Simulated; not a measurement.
# Monolayer of PtSe2, 3 atoms, biaxial strain +2.0 %

Aim: the perfect cell at several levels of theory (PBEsol, HSE06 and r²SCAN), as the reference that defects and stacks are counted from.

Program: an electronic-structure code, PAW, plane waves. These are calculated values, not measurements.

## Step 1: The starting cell

3 atoms (1 Pt, 2 Se); a = 3.774 Å, b = 3.774 Å, c = 18.000 Å, α = 90.00°, β = 90.00°, γ = 120.00°.

Plan of the steps: (2) PBEsol relaxation at a 9×9×1 mesh, on 7 threads of Arm Neoverse-V2; (3) HSE06 single point at a 6×6×1 mesh, on 7 threads of Arm Neoverse-V2; (4) r²SCAN single point at a 6×6×1 mesh, on 7 threads of Arm Neoverse-V2.

As a file:

```
CELL_PARAMETERS angstrom
3.77428 0.00000 0.00000
-1.88714 3.26862 0.00000
0.00000 0.00000 18.00000
ATOMIC_POSITIONS crystal
Pt 0.00000 0.00000 0.50000
Se 0.33333 0.66667 0.57198
Se 0.66667 0.33333 0.42802
```

## Step 2: Relaxing the atoms with PBEsol

in.yaml

```yaml
crystal:
  lattice:
    - [3.774276, 0.000000, 0.000000]
    - [-1.887138, 3.268619, 0.000000]
    - [0.000000, 0.000000, 18.000000]
  atoms:
    - { symbol: Pt, position: [0.000000, 0.000000, 0.500000] }
    - { symbol: Se, position: [0.333333, 0.666667, 0.571975] }
    - { symbol: Se, position: [0.666667, 0.333333, 0.428025] }
kpoints:
  mp_grid: { grid: [9, 9, 1] }
hamiltonian:
  xc: pbesol
scf:
  occupations: { method: fermi_dirac, width: 0.01 }
relax:
  f_tol: 0.03
  max_steps: 80
  escape_saddle: false
  adjacent_minimum: "off"
output:
  forces: true
  eigenvalues: true
  populations: true
```

The log of this run was not kept. Its report gave:

| item | value |
| --- | --- |
| plane waves | 4381 |
| k points | 12 |
| bands | 30 |
| electrons | 50 |
| SCF iterations of the last step | 7 |
| free energy (eV) | -23233.3132 |
| E at zero smearing (eV) | -23233.3132 |
| Fermi energy (eV) | -0.199 |
| largest force (eV/Å) | 0.016 on atom 2 |

It took 2.2 s on 7 threads of Arm Neoverse-V2, shared host; peak memory 0.79 GiB.

Step by step:

| accepted step | energy change (eV) | largest force component (eV/Å) | SCF cycles |
| --- | --- | --- | --- |
| 1 | 0.000 | 0.473 | 6 |
| 2 | -0.020 | 0.016 | 7 |

Spacing of the frontier levels at a 9×9×1 mesh: 1.33 eV (-0.866 to 0.465 eV).

The top filled level lies 5.75 eV and the lowest empty level 4.42 eV below the vacuum level.

## Step 3: HSE06 single point

in.yaml

```yaml
crystal:
  lattice:
    - [3.774276, 0.000000, 0.000000]
    - [-1.887138, 3.268619, 0.000000]
    - [0.000000, 0.000000, 18.000000]
  atoms:
    - { symbol: Pt, position: [0.000000, 0.000000, 0.500000] }
    - { symbol: Se, position: [0.333333, 0.666667, 0.569552] }
    - { symbol: Se, position: [0.666667, 0.333333, 0.430448] }
kpoints:
  mp_grid: { grid: [6, 6, 1] }
hamiltonian:
  xc: hse06
scf:
  occupations: { method: fermi_dirac, width: 0.01 }
output:
  forces: true
  eigenvalues: true
  populations: true
  eigenstates: { kpoints: [[0, 0, 0]], e_range: [-4.0, 4.0], localisation: true }
```

From the report of the run (the log itself wasn't saved):

| item | value |
| --- | --- |
| plane waves | 4381 |
| k points | 7 |
| bands | 30 |
| electrons | 50 |
| SCF iterations | 19 |
| outer exchange loops | 3 |
| free energy (eV) | -23467.5716 |
| E at zero smearing (eV) | -23467.5716 |
| Fermi energy (eV) | -0.189 |
| largest force (eV/Å) | 0.081 on atom 2 |

It took 23 s on 7 threads of Arm Neoverse-V2, shared host; peak memory 2.9 GiB.

At a 6×6×1 mesh the filled levels end at -1.326 eV and the empty ones begin at 0.947 eV, a spacing of 2.27 eV.

Forces by HSE06 reach 0.08 eV/Å at most on these atoms (on Se2).

Planar mean of the electrostatic potential energy along c, from the vacuum level:

| z (Å) | v (eV) |
| --- | --- |
| 0.00 | 0.00 |
| 0.29 | 0.00 |
| 0.58 | 0.00 |
| 0.86 | 0.00 |
| 1.15 | 0.00 |
| 1.58 | 0.00 |
| 1.87 | 0.00 |
| 2.16 | 0.00 |
| 2.45 | 0.00 |
| 2.74 | 0.00 |
| 3.02 | 0.00 |
| 3.31 | 0.00 |
| 3.60 | 0.00 |
| 3.89 | 0.00 |
| 4.18 | 0.00 |
| 4.61 | -0.01 |
| 4.90 | -0.01 |
| 5.18 | -0.02 |
| 5.47 | -0.05 |
| 5.76 | -0.12 |
| 6.05 | -0.29 |
| 6.34 | -0.67 |
| 6.62 | -1.57 |
| 6.91 | -3.87 |
| 7.20 | -6.60 |
| 7.63 | -8.31 |
| 7.92 | -9.34 |
| 8.21 | -11.79 |
| 8.50 | -15.33 |
| 8.78 | -17.32 |
| 9.07 | -17.88 |
| 9.36 | -16.47 |
| 9.65 | -13.69 |
| 9.94 | -10.26 |
| 10.22 | -8.76 |
| 10.66 | -7.36 |
| 10.94 | -5.42 |
| 11.23 | -2.46 |
| 11.52 | -1.02 |
| 11.81 | -0.44 |
| 12.10 | -0.19 |
| 12.38 | -0.08 |
| 12.67 | -0.04 |
| 12.96 | -0.02 |
| 13.25 | -0.01 |
| 13.68 | 0.00 |
| 13.97 | 0.00 |
| 14.26 | 0.00 |
| 14.54 | 0.00 |
| 14.83 | 0.00 |
| 15.12 | 0.00 |
| 15.41 | 0.00 |
| 15.70 | 0.00 |
| 15.98 | 0.00 |
| 16.27 | 0.00 |
| 16.70 | 0.00 |
| 16.99 | 0.00 |
| 17.28 | 0.00 |
| 17.57 | 0.00 |
| 17.86 | 0.00 |

The top filled level lies 6.24 eV and the lowest empty level 3.97 eV below the vacuum level.

## Step 4: r²SCAN single point

Changes to in.yaml since step 3:

```diff
@@ -12,3 +12,3 @@
 hamiltonian:
-  xc: hse06
+  xc: r2scan
 scf:
```

Only the run's report was kept, not its log:

| item | value |
| --- | --- |
| plane waves | 5585 |
| k points | 7 |
| bands | 30 |
| electrons | 50 |
| SCF iterations | 7 |
| free energy (eV) | -23494.3189 |
| E at zero smearing (eV) | -23494.3189 |
| Fermi energy (eV) | -0.159 |
| largest force (eV/Å) | 0.335 on atom 2 |

It took 1.7 s on 7 threads of Arm Neoverse-V2, shared host; peak memory 1.1 GiB.

At a 6×6×1 mesh the filled levels end at -1.082 eV and the empty ones begin at 0.764 eV, a spacing of 1.85 eV.

The largest force by r²SCAN is 0.34 eV/Å, on Se2: the geometry is not this level's minimum.

The top filled level lies 5.99 eV and the lowest empty level 4.14 eV below the vacuum level.

## Step 5: Summary of results

```
             level                   time  k points  top filled to lowest empty (eV)  top filled below vacuum (eV)  energy (eV/atom)
PBEsol, relaxation  2.2 s (7 CPU threads)     9×9×1                             1.33                          5.75        -7744.4377
             HSE06   23 s (7 CPU threads)     6×6×1                             2.27                          6.24        -7822.5239
            r²SCAN  1.7 s (7 CPU threads)     6×6×1                             1.85                          5.99        -7831.4396
```

| quantity | value |
| --- | --- |
| relaxation | 2 recorded steps, 0.02 eV gained |
| largest shift | 0.04 Å (Se2 and others alike) |

**What this shows.** The relaxation lowers the energy by 0.02 eV; the largest shift is 0.04 Å (Se2 and others alike). At the same k points, r²SCAN gives a spacing 0.43 eV smaller than the 2.27 eV of HSE06. The relaxation ran on other k points, so part of any difference from the later rows can come from the mesh. Spin–orbit coupling is left out, which matters for the band edges of the heavier elements here.
